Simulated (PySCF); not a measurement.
# cyclopropylboronic acid (C₃H₇BO₂): NMR shifts at several levels of theory

Aim: compute the NMR shifts of cyclopropylboronic acid (C₃H₇BO₂) (`OB(O)C1CC1`) at several levels, and see how far they spread and what each costs.

The runs use PySCF 2.14.0, with density-fitted response routines of our own; the level of theory stands in each step. All values are computed, except where a source is named. Atoms are numbered from 0 throughout.

**1. The starting structure**

13 atoms, charge 0, multiplicity 1; geometry from: PBE0-D3(BJ)/def2-SVP.

Bonds of the start (Å): O0–B1 1.37, B1–O2 1.36, B1–C3 1.56, C3–C4 1.52, C4–C5 1.48, C5–C3 1.52, O0–H6 0.96, O2–H7 0.96, C3–H8 1.10, C4–H9 1.09, C4–H10 1.09, C5–H11 1.09, C5–H12 1.09.

**2. NMR shieldings: HF/pcSseg-1**

Job settings and geometry (Å):

```
{"job": {"kind": "nmr", "xc": "HF", "basis": "pcSseg-1", "pop": false}, "charge": 0, "multiplicity": 1}
O      2.132183     1.112737    -0.548212
B      1.098203     0.218497    -0.483186
O      1.185748    -0.908529    -1.243516
C     -0.166707     0.428858     0.405717
C     -1.512617    -0.024050    -0.127580
C     -0.873530    -0.784277     0.976234
H      1.996029     1.877799     0.016601
H      2.001330    -0.923762    -1.755586
H     -0.199447     1.322977     1.039479
H     -1.529066    -0.477081    -1.122551
H     -2.381811     0.597658     0.104178
H     -1.296522    -0.695950     1.980613
H     -0.446374    -1.763695     0.745086
```

With the program's defaults for keys left out, this is: GIAO HF/pcSseg-1 NMR shielding, non-relativistic, gas phase.

The run is started by

```bash
> OMP_NUM_THREADS=1 python probes_run.py task.json out
```

One launch serves the whole session: the jobs run in the order shown.

The log of the run:

```text
final grid: 104856 points
cycle   1  E = -292.0299572818  dE =  1.361e+00  |g| = 6.723e-01  |ddm| = 2.941e+00
cycle   2  E = -292.1175378455  dE = -8.758e-02  |g| = 3.491e-01  |ddm| = 5.887e-01
cycle   3  E = -292.1382395611  dE = -2.070e-02  |g| = 6.633e-02  |ddm| = 2.111e-01
cycle   4  E = -292.1395367688  dE = -1.297e-03  |g| = 8.852e-03  |ddm| = 7.097e-02
cycle   5  E = -292.1395664712  dE = -2.970e-05  |g| = 2.267e-03  |ddm| = 1.321e-02
cycle   6  E = -292.1395683572  dE = -1.886e-06  |g| = 8.311e-04  |ddm| = 3.486e-03
cycle   7  E = -292.1395686201  dE = -2.629e-07  |g| = 2.151e-04  |ddm| = 1.169e-03
cycle   8  E = -292.1395686422  dE = -2.211e-08  |g| = 7.571e-05  |ddm| = 4.231e-04
cycle   9  E = -292.1395686443  dE = -2.083e-09  |g| = 1.815e-05  |ddm| = 1.316e-04
cycle  10  E = -292.1395686445  dE = -1.686e-10  |g| = 4.516e-06  |ddm| = 4.411e-05
converged SCF energy = -292.1395686445

GIAO shielding tensors (ppm)
atom      isotropic    diamagn.    paramagn.     s11        s22        s33       span
  0 O      227.291     387.860    -160.570    123.285    272.574    286.013    162.728
  1 B       81.365     190.772    -109.407     54.779     88.096    101.221     46.442
  2 O      251.066     389.062    -137.996    162.054    294.448    296.697    134.643
  3 C      199.917     256.106     -56.189    166.527    182.422    250.802     84.275
  4 C      189.050     249.989     -60.939    162.547    180.609    223.993     61.446
  5 C      189.190     250.060     -60.869    162.807    180.655    224.110     61.303
  6 H       27.810      31.817      -4.008     20.874     25.136     37.419     16.545
  7 H       28.316      29.655      -1.338     20.690     23.546     40.713     20.023
  8 H       32.772      33.702      -0.929     25.086     29.537     43.694     18.609
  9 H       31.076      30.833       0.243     24.473     28.270     40.484     16.011
 10 H       31.217      30.638       0.579     25.079     26.298     42.273     17.195
 11 H       31.218      30.621       0.597     25.071     26.303     42.279     17.208
 12 H       31.015      30.807       0.209     24.353     28.253     40.440     16.087
```

Wall time 3.8 s (1 thread of Arm Neoverse V2, shared host); peak memory 0.7 GiB.

The references, computed at this level on geometries of the same kind, shield at (ppm): 1H TMS 31.69, 13C TMS 190.8, 17O H2O 333.3, 11B BF3·OEt2 115.3. Their shielding less the atom's gives the shift. The references are single molecules in the gas phase, so shifts against H2O, NH3, PH3, H3PO4 or CFCl3 are not on the usual liquid scales and can be off by tens of ppm. Atoms listed in one row are averaged.

```
   atoms                               environment  σ (ppm)  δ (ppm)
  C4, C5                three-membered-ring carbon    189.1      1.7
      C3                three-membered-ring carbon    199.9     -9.1
  H6, H7         hydrogen on an oxygen bonded to B    28.06     3.62
 H9, H12  hydrogen on a three-membered-ring carbon    31.05     0.64
H10, H11  hydrogen on a three-membered-ring carbon    31.22     0.47
      H8  hydrogen on a three-membered-ring carbon    32.77    -1.09
  O0, O2                     oxygen bonded to B, H    239.2     94.1
      B1                    boron bonded to C, 2 O     81.4     33.9
```

Ring of atoms C3, C4, C5: NICS(0) -45.2, NICS(1) -9.4, NICS(1)zz -26.5 ppm (means of both faces).

In rings of three or four atoms NICS is ruled by the nearby σ bonds, so it says little on aromaticity.

**3. Shielding tensors: LDA/pcSseg-1**

Settings changed since step 2:

```diff
@@ -1,2 +1,2 @@
-{"job": {"kind": "nmr", "xc": "HF", "basis": "pcSseg-1", "pop": false}, "charge": 0, "multiplicity": 1}
+{"job": {"kind": "nmr", "xc": "LDA", "basis": "pcSseg-1", "pop": false}, "charge": 0, "multiplicity": 1}
 O      2.132183     1.112737    -0.548212
```

With the program's defaults for keys left out, this is: GIAO LDA/pcSseg-1 NMR shielding, non-relativistic, gas phase.

The log of the run:

```text
coarse grid: 10856 points
cycle   1  E = -291.1543407842  dE =  7.427e-01  |g| = 1.066e+00  |ddm| = 3.124e+00
cycle   2  E = -290.6419826235  dE =  5.124e-01  |g| = 1.947e+00  |ddm| = 2.124e+00
cycle   3  E = -291.3661310945  dE = -7.241e-01  |g| = 1.574e-01  |ddm| = 1.502e+00
cycle   4  E = -291.3701553228  dE = -4.024e-03  |g| = 8.301e-02  |ddm| = 1.638e-01
cycle   5  E = -291.3716615928  dE = -1.506e-03  |g| = 1.806e-02  |ddm| = 7.104e-02
cycle   6  E = -291.3717125228  dE = -5.093e-05  |g| = 9.212e-03  |ddm| = 1.669e-02
cycle   7  E = -291.3717273496  dE = -1.483e-05  |g| = 2.325e-03  |ddm| = 7.041e-03
cycle   8  E = -291.3717284059  dE = -1.056e-06  |g| = 4.971e-04  |ddm| = 2.058e-03
final grid: 104856 points
cycle   9  E = -291.4449916689  dE = -5.888e-05  |g| = 7.384e-03  |ddm| = 2.430e-02
cycle  10  E = -291.4449707434  dE =  2.093e-05  |g| = 1.297e-02  |ddm| = 1.229e-02
cycle  11  E = -291.4450020774  dE = -3.133e-05  |g| = 8.602e-04  |ddm| = 8.046e-03
cycle  12  E = -291.4450021953  dE = -1.178e-07  |g| = 4.426e-04  |ddm| = 9.317e-04
cycle  13  E = -291.4450022387  dE = -4.338e-08  |g| = 6.566e-05  |ddm| = 3.739e-04
cycle  14  E = -291.4450022393  dE = -6.344e-10  |g| = 3.550e-05  |ddm| = 6.415e-05
cycle  15  E = -291.4450022395  dE = -2.178e-10  |g| = 7.265e-06  |ddm| = 2.341e-05
converged SCF energy = -291.4450022395

GIAO shielding tensors (ppm)
atom      isotropic    diamagn.    paramagn.     s11        s22        s33       span
  0 O      189.011     387.886    -198.876     53.680    250.454    262.899    209.219
  1 B       61.347     193.999    -132.652     33.571     63.152     87.317     53.746
  2 O      220.780     387.114    -166.334    115.235    263.438    283.667    168.433
  3 C      182.155     256.750     -74.595    146.797    167.912    231.758     84.961
  4 C      172.743     251.922     -79.179    144.349    168.196    205.683     61.334
  5 C      173.120     251.949     -78.830    144.970    168.322    206.067     61.096
  6 H       26.618      31.881      -5.263     21.337     24.426     34.092     12.754
  7 H       27.366      29.181      -1.815     21.663     22.903     37.530     15.866
  8 H       31.488      32.913      -1.425     24.571     28.768     41.125     16.554
  9 H       30.151      30.581      -0.430     24.064     27.946     38.442     14.378
 10 H       30.212      29.881       0.332     24.509     25.941     40.187     15.678
 11 H       30.221      29.855       0.365     24.501     25.962     40.200     15.699
 12 H       30.101      30.561      -0.460     23.949     27.927     38.426     14.476
```

Wall time 11 s (1 thread of Arm Neoverse V2, shared host); peak memory 0.7 GiB.

Key values: δ C4 7.8, C3 -1.4, O0 137.9, B1 31.6, H6 3.84, H9 0.70 ppm (means over like atoms).

**4. Shielding tensors: PBE/pcSseg-1**

Settings changed since step 3:

```diff
@@ -1,2 +1,2 @@
-{"job": {"kind": "nmr", "xc": "LDA", "basis": "pcSseg-1", "pop": false}, "charge": 0, "multiplicity": 1}
+{"job": {"kind": "nmr", "xc": "PBE", "basis": "pcSseg-1", "pop": false}, "charge": 0, "multiplicity": 1}
 O      2.132183     1.112737    -0.548212
```

Level: GIAO PBE/pcSseg-1 NMR shielding, non-relativistic, gas phase.

The log of the run:

```text
coarse grid: 10856 points
cycle   1  E = -293.2506816221  dE =  7.531e-01  |g| = 1.049e+00  |ddm| = 3.120e+00
cycle   2  E = -292.7786146765  dE =  4.721e-01  |g| = 1.878e+00  |ddm| = 2.100e+00
cycle   3  E = -293.4559184590  dE = -6.773e-01  |g| = 1.510e-01  |ddm| = 1.477e+00
cycle   4  E = -293.4596709152  dE = -3.752e-03  |g| = 7.943e-02  |ddm| = 1.625e-01
cycle   5  E = -293.4610833715  dE = -1.412e-03  |g| = 1.630e-02  |ddm| = 6.911e-02
cycle   6  E = -293.4611249299  dE = -4.156e-05  |g| = 8.364e-03  |ddm| = 1.521e-02
cycle   7  E = -293.4611372559  dE = -1.233e-05  |g| = 2.126e-03  |ddm| = 6.454e-03
cycle   8  E = -293.4611381288  dE = -8.729e-07  |g| = 4.820e-04  |ddm| = 1.873e-03
final grid: 104856 points
cycle   9  E = -293.5321431283  dE = -4.233e-05  |g| = 1.453e-02  |ddm| = 3.416e-02
cycle  10  E = -293.5320331314  dE =  1.100e-04  |g| = 2.670e-02  |ddm| = 3.038e-02
cycle  11  E = -293.5321912394  dE = -1.581e-04  |g| = 1.932e-03  |ddm| = 1.988e-02
cycle  12  E = -293.5321919312  dE = -6.918e-07  |g| = 4.582e-04  |ddm| = 1.588e-03
cycle  13  E = -293.5321919700  dE = -3.881e-08  |g| = 1.332e-04  |ddm| = 4.110e-04
cycle  14  E = -293.5321919733  dE = -3.241e-09  |g| = 5.283e-05  |ddm| = 1.256e-04
cycle  15  E = -293.5321919737  dE = -4.655e-10  |g| = 1.519e-05  |ddm| = 3.859e-05
converged SCF energy = -293.5321919737

GIAO shielding tensors (ppm)
atom      isotropic    diamagn.    paramagn.     s11        s22        s33       span
  0 O      191.995     387.115    -195.120     64.645    247.596    263.744    199.099
  1 B       64.703     194.330    -129.627     39.074     66.138     88.896     49.822
  2 O      222.974     386.926    -163.953    124.155    265.110    279.656    155.501
  3 C      182.121     255.826     -73.705    148.669    166.448    231.246     82.577
  4 C      171.817     251.284     -79.467    144.778    166.282    204.392     59.613
  5 C      172.178     251.322     -79.144    145.375    166.402    204.758     59.383
  6 H       27.282      32.405      -5.123     22.074     25.071     34.701     12.626
  7 H       28.035      29.793      -1.758     22.434     23.619     38.050     15.616
  8 H       31.953      33.399      -1.446     25.127     29.358     41.375     16.247
  9 H       30.559      31.022      -0.463     24.563     28.532     38.583     14.020
 10 H       30.614      30.224       0.390     25.015     26.552     40.275     15.260
 11 H       30.624      30.198       0.426     25.009     26.574     40.290     15.281
 12 H       30.510      31.001      -0.491     24.450     28.514     38.565     14.115
```

Run time: 13 s. Hardware: 1 thread of Arm Neoverse V2, shared host; peak memory 0.72 GiB.

This run: δ C4 8.0, C3 -2.1, O0 127.1, B1 30.1, H6 3.54, H9 0.66 ppm (means over like atoms).

**5. Shielding tensors: BLYP/pcSseg-1**

Settings changed since step 4:

```diff
@@ -1,2 +1,2 @@
-{"job": {"kind": "nmr", "xc": "PBE", "basis": "pcSseg-1", "pop": false}, "charge": 0, "multiplicity": 1}
+{"job": {"kind": "nmr", "xc": "BLYP", "basis": "pcSseg-1", "pop": false}, "charge": 0, "multiplicity": 1}
 O      2.132183     1.112737    -0.548212
```

Level: GIAO BLYP/pcSseg-1 NMR shielding, non-relativistic, gas phase.

The log of the run:

```text
coarse grid: 10856 points
cycle   1  E = -293.4690257896  dE =  7.744e-01  |g| = 1.139e+00  |ddm| = 3.126e+00
cycle   2  E = -292.8661885868  dE =  6.028e-01  |g| = 2.088e+00  |ddm| = 2.325e+00
cycle   3  E = -293.7048177320  dE = -8.386e-01  |g| = 1.676e-01  |ddm| = 1.695e+00
cycle   4  E = -293.7087938849  dE = -3.976e-03  |g| = 9.982e-02  |ddm| = 1.861e-01
cycle   5  E = -293.7110780689  dE = -2.284e-03  |g| = 1.779e-02  |ddm| = 8.609e-02
cycle   6  E = -293.7111237480  dE = -4.568e-05  |g| = 9.977e-03  |ddm| = 1.688e-02
cycle   7  E = -293.7111413990  dE = -1.765e-05  |g| = 2.113e-03  |ddm| = 7.299e-03
cycle   8  E = -293.7111422546  dE = -8.556e-07  |g| = 5.328e-04  |ddm| = 1.971e-03
final grid: 104856 points
cycle   9  E = -293.7892314364  dE = -5.953e-05  |g| = 8.639e-03  |ddm| = 2.754e-02
cycle  10  E = -293.7891983957  dE =  3.304e-05  |g| = 1.427e-02  |ddm| = 1.855e-02
cycle  11  E = -293.7892505102  dE = -5.211e-05  |g| = 7.394e-04  |ddm| = 1.214e-02
cycle  12  E = -293.7892505875  dE = -7.728e-08  |g| = 4.342e-04  |ddm| = 8.372e-04
cycle  13  E = -293.7892506188  dE = -3.129e-08  |g| = 7.281e-05  |ddm| = 3.070e-04
cycle  14  E = -293.7892506198  dE = -9.820e-10  |g| = 2.271e-05  |ddm| = 6.958e-05
converged SCF energy = -293.7892506198

GIAO shielding tensors (ppm)
atom      isotropic    diamagn.    paramagn.     s11        s22        s33       span
  0 O      191.945     387.700    -195.755     67.323    243.137    265.375    198.052
  1 B       62.145     194.242    -132.097     36.069     63.945     86.423     50.354
  2 O      222.406     387.471    -165.065    125.788    266.257    275.172    149.385
  3 C      177.734     255.169     -77.435    143.679    160.545    228.979     85.300
  4 C      167.301     250.661     -83.359    139.636    161.087    201.181     61.545
  5 C      167.653     250.704     -83.052    140.207    161.213    201.538     61.331
  6 H       27.522      32.684      -5.163     22.351     25.319     34.895     12.545
  7 H       28.261      29.998      -1.738     22.740     23.910     38.132     15.392
  8 H       32.186      33.529      -1.343     25.500     29.743     41.315     15.815
  9 H       30.742      31.274      -0.532     24.863     28.867     38.496     13.634
 10 H       30.802      30.232       0.570     25.320     26.914     40.172     14.852
 11 H       30.813      30.205       0.608     25.316     26.936     40.186     14.870
 12 H       30.692      31.251      -0.558     24.751     28.850     38.476     13.726
```

Run time: 13 s. Hardware: 1 thread of Arm Neoverse V2, shared host; peak memory 0.72 GiB.

This run: δ C4 7.8, C3 -2.4, O0 126.5, B1 30.7, H6 3.47, H9 0.64 ppm (means over like atoms).

**6. Nuclear shieldings: BP86/pcSseg-1**

Settings changed since step 5:

```diff
@@ -1,2 +1,2 @@
-{"job": {"kind": "nmr", "xc": "BLYP", "basis": "pcSseg-1", "pop": false}, "charge": 0, "multiplicity": 1}
+{"job": {"kind": "nmr", "xc": "BP86", "basis": "pcSseg-1", "pop": false}, "charge": 0, "multiplicity": 1}
 O      2.132183     1.112737    -0.548212
```

With the program's defaults for keys left out, this is: GIAO BP86/pcSseg-1 NMR shielding, non-relativistic, gas phase.

The log of the run:

```text
coarse grid: 10856 points
cycle   1  E = -293.6030553321  dE =  7.564e-01  |g| = 1.057e+00  |ddm| = 3.119e+00
cycle   2  E = -293.1316201929  dE =  4.714e-01  |g| = 1.886e+00  |ddm| = 2.027e+00
cycle   3  E = -293.8096194100  dE = -6.780e-01  |g| = 1.509e-01  |ddm| = 1.426e+00
cycle   4  E = -293.8134228768  dE = -3.803e-03  |g| = 7.830e-02  |ddm| = 1.595e-01
cycle   5  E = -293.8148081465  dE = -1.385e-03  |g| = 1.554e-02  |ddm| = 6.766e-02
cycle   6  E = -293.8148461420  dE = -3.800e-05  |g| = 7.991e-03  |ddm| = 1.436e-02
cycle   7  E = -293.8148572819  dE = -1.114e-05  |g| = 2.191e-03  |ddm| = 6.126e-03
cycle   8  E = -293.8148581780  dE = -8.960e-07  |g| = 5.233e-04  |ddm| = 1.891e-03
final grid: 104856 points
cycle   9  E = -293.8889800042  dE = -6.493e-05  |g| = 6.170e-03  |ddm| = 3.000e-02
cycle  10  E = -293.8889607560  dE =  1.925e-05  |g| = 1.107e-02  |ddm| = 1.292e-02
cycle  11  E = -293.8889886363  dE = -2.788e-05  |g| = 8.769e-04  |ddm| = 8.168e-03
cycle  12  E = -293.8889888103  dE = -1.740e-07  |g| = 3.438e-04  |ddm| = 8.309e-04
cycle  13  E = -293.8889888319  dE = -2.162e-08  |g| = 6.659e-05  |ddm| = 2.640e-04
cycle  14  E = -293.8889888330  dE = -1.015e-09  |g| = 1.443e-05  |ddm| = 7.058e-05
cycle  15  E = -293.8889888330  dE = -4.513e-11  |g| = 5.647e-06  |ddm| = 1.969e-05
converged SCF energy = -293.8889888330

GIAO shielding tensors (ppm)
atom      isotropic    diamagn.    paramagn.     s11        s22        s33       span
  0 O      192.832     387.483    -194.651     67.182    248.332    262.981    195.799
  1 B       65.202     194.162    -128.960     39.731     67.113     88.762     49.031
  2 O      223.289     387.460    -164.171    125.456    265.104    279.306    153.850
  3 C      181.835     256.338     -74.503    148.203    166.238    231.063     82.861
  4 C      171.435     251.652     -80.217    144.354    165.725    204.226     59.872
  5 C      171.784     251.686     -79.902    144.934    165.837    204.582     59.648
  6 H       27.377      32.396      -5.018     22.118     25.198     34.815     12.697
  7 H       28.123      29.799      -1.676     22.466     23.738     38.164     15.698
  8 H       32.027      33.468      -1.441     25.213     29.444     41.424     16.211
  9 H       30.615      31.081      -0.465     24.626     28.589     38.631     14.005
 10 H       30.690      30.271       0.419     25.110     26.633     40.327     15.217
 11 H       30.699      30.244       0.455     25.104     26.654     40.340     15.236
 12 H       30.566      31.058      -0.492     24.513     28.572     38.613     14.099
```

It took 14 s on 1 thread of Arm Neoverse V2, shared host; peak memory 0.72 GiB.

Key values: δ C4 8.1, C3 -2.1, O0 124.5, B1 30.1, H6 3.52, H9 0.68 ppm (means over like atoms).

**7. Shielding tensors: OPBE/pcSseg-1**

Settings changed since step 6:

```diff
@@ -1,2 +1,2 @@
-{"job": {"kind": "nmr", "xc": "BP86", "basis": "pcSseg-1", "pop": false}, "charge": 0, "multiplicity": 1}
+{"job": {"kind": "nmr", "xc": "OPBE", "basis": "pcSseg-1", "pop": false}, "charge": 0, "multiplicity": 1}
 O      2.132183     1.112737    -0.548212
```

Level: GIAO OPBE/pcSseg-1 NMR shielding, non-relativistic, gas phase.

The log of the run:

```text
coarse grid: 10856 points
cycle   1  E = -293.5119115812  dE =  7.196e-01  |g| = 9.573e-01  |ddm| = 3.135e+00
cycle   2  E = -293.1825873903  dE =  3.293e-01  |g| = 1.610e+00  |ddm| = 1.916e+00
cycle   3  E = -293.6901004626  dE = -5.075e-01  |g| = 1.236e-01  |ddm| = 1.278e+00
cycle   4  E = -293.6928682963  dE = -2.768e-03  |g| = 6.305e-02  |ddm| = 1.431e-01
cycle   5  E = -293.6937477547  dE = -8.795e-04  |g| = 1.341e-02  |ddm| = 5.540e-02
cycle   6  E = -293.6937780277  dE = -3.027e-05  |g| = 6.199e-03  |ddm| = 1.238e-02
cycle   7  E = -293.6937846580  dE = -6.630e-06  |g| = 2.180e-03  |ddm| = 5.409e-03
final grid: 104856 points
cycle   8  E = -293.7455638141  dE = -6.545e-05  |g| = 2.836e-02  |ddm| = 5.729e-02
cycle   9  E = -293.7451907026  dE =  3.731e-04  |g| = 5.271e-02  |ddm| = 5.259e-02
cycle  10  E = -293.7457159513  dE = -5.252e-04  |g| = 1.980e-03  |ddm| = 3.417e-02
cycle  11  E = -293.7457166995  dE = -7.482e-07  |g| = 6.860e-04  |ddm| = 1.777e-03
cycle  12  E = -293.7457167735  dE = -7.397e-08  |g| = 2.703e-04  |ddm| = 5.604e-04
cycle  13  E = -293.7457167885  dE = -1.500e-08  |g| = 5.539e-05  |ddm| = 2.485e-04
cycle  14  E = -293.7457167890  dE = -5.250e-10  |g| = 2.735e-05  |ddm| = 6.642e-05
converged SCF energy = -293.7457167890

GIAO shielding tensors (ppm)
atom      isotropic    diamagn.    paramagn.     s11        s22        s33       span
  0 O      198.718     385.898    -187.180     76.990    254.444    264.720    187.730
  1 B       72.063     194.853    -122.790     48.794     73.641     93.754     44.959
  2 O      228.038     386.031    -157.993    133.316    266.405    284.393    151.077
  3 C      186.795     255.944     -69.149    155.287    172.459    232.639     77.353
  4 C      176.308     251.576     -75.268    150.944    171.511    206.468     55.524
  5 C      176.651     251.617     -74.965    151.523    171.610    206.822     55.299
  6 H       27.320      32.192      -4.872     21.965     25.056     34.941     12.975
  7 H       28.075      29.814      -1.739     22.311     23.587     38.326     16.016
  8 H       31.928      33.548      -1.620     25.007     29.296     41.480     16.473
  9 H       30.552      30.974      -0.423     24.492     28.505     38.658     14.166
 10 H       30.629      30.405       0.224     24.981     26.555     40.350     15.369
 11 H       30.639      30.378       0.260     24.974     26.576     40.366     15.393
 12 H       30.502      30.949      -0.447     24.379     28.487     38.640     14.261
```

It took 13 s on 1 thread of Arm Neoverse V2, shared host; peak memory 0.72 GiB.

Key values: δ C4 8.7, C3 -1.7, O0 118.7, B1 28.2, H6 3.53, H9 0.70 ppm (means over like atoms).

[end of part 1 of 2]
